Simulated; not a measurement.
# TiOs3: a trial structure relaxed, part 3 of 3

Where does TiOs3 go from the start given, TiAl3 (D0_22) type (I4/mmm, No. 139)?

DFT PBE, scalar-relativistic, plane waves, PAW.

### Step 4. Changing settings: hubbard.sites [{species: Ti, l: d, u_eff: 6.0}], hubbard.double_counting amf

Contents of input.yaml:

```yaml
crystal:
  lattice:
    - [-1.9327511484, 1.9327511484, 3.9222040079]
    - [1.9327511484, -1.9327511484, 3.9222040079]
    - [1.9327511484, 1.9327511484, -3.9222040079]
  atoms:
    - { symbol: Ti, position: [0.0, 0.0, 0.0] }
    - { symbol: Os, position: [0.5, 0.5, 0.0] }
    - { symbol: Os, position: [0.25, 0.75, 0.5] }
    - { symbol: Os, position: [0.75, 0.25, 0.5] }
basis:
  ecutwfc: 420
kpoints:
  mp_grid: { grid: [18, 18, 18] }
hamiltonian:
  xc: pbe
  hubbard: { sites: [{ species: Ti, l: d, u_eff: 6.0 }], double_counting: amf }
scf:
  occupations: { method: gaussian, width: 0.1 }
output:
  forces: true
  eigenvalues: true
  stress: true
```

The run is started by

```bash
> dft run input.yaml --threads 1 --pin off --max-ram 2560MiB --backend cpu --events-out ev --progress --plain --runs-dir out
```

The program printed, shortened:

```text
Warning: RAYON_NUM_THREADS=1 ignored (pool sized by the plan → 1); use --threads N
Ti: projections on atomic orbitals take those of the free atom [Ne] 3s2 3p6 3d2 4s2, of charge +0.00 (hamiltonian.pseudopotentials.projection_atoms); the dataset's partial waves leave at most 4.1e-7 of an orbital's norm unspanned inside its sphere
[...]
  atom   1  Ti    -0.00000000     0.00000000    -0.00000000
  atom   2  Os    -0.00000000    -0.00000000     0.00000000
  atom   3  Os     0.00000000    -0.00000000     0.00000000
  atom   4  Os    -0.00000000     0.00000000     0.00000000
[...]
--- Stress (GPa, compression-positive) ---
        0.252073      -0.000000       0.000000
       -0.000000       0.252073      -0.000000
        0.000000       0.000000       0.799016
  P = ⅓ Tr σ = 0.4344 GPa (4.344 kbar)
--- Band table (eV; the first three rows and the last of 480) ---
[...]
Occupation matrices written to <dir>
```

Run time: 56 s. Hardware: 1 thread of Intel Xeon 6975P-C (Granite Rapids), shared host; peak memory 1.6 GiB.

```csv
run,ending,energy change,pressure (GPa),gap (eV),force (eV/Å),cycles,time
step 3,converged,0,0.0,0.00,0.00,-,2.3 min
variant,converged,-38.2 meV/atom (U changed: no physical gain or loss),0.4,0.00,0.00,12,56 s
```

Changing the Hubbard U moves the energy by -38.2 meV/atom, and the pressure goes from 0.0 to 0.4 GPa. The U term adds an energy of its own, so the shift says nothing about which run is better.

### Step 5. Results

The summary covers parts 1 to 3. Changes of volume or cell count from the first structure of part 1.

Formation energies count from the elements, computed with the same settings in runs not shown here.

```
                          quantity                                                                      value
               cell (conventional)  a = 3.866 Å, b = 3.866 Å, c = 7.844 Å, α = 90.00°, β = 90.00°, γ = 90.00°
                       space group                                                           I4/mmm (No. 139)
                            volume                                                              14.65 Å³/atom
                   gap on the mesh                                                               none (metal)
formation energy from the elements                                                             -0.094 eV/atom
```

The space group stayed I4/mmm, and from the first guess the volume went from 14.74 to 14.65 Å³/atom. With -0.09 eV/atom it lies under the elements, which doesn't yet make it stable against other compounds of them. Spin-orbit coupling is left out for Os.
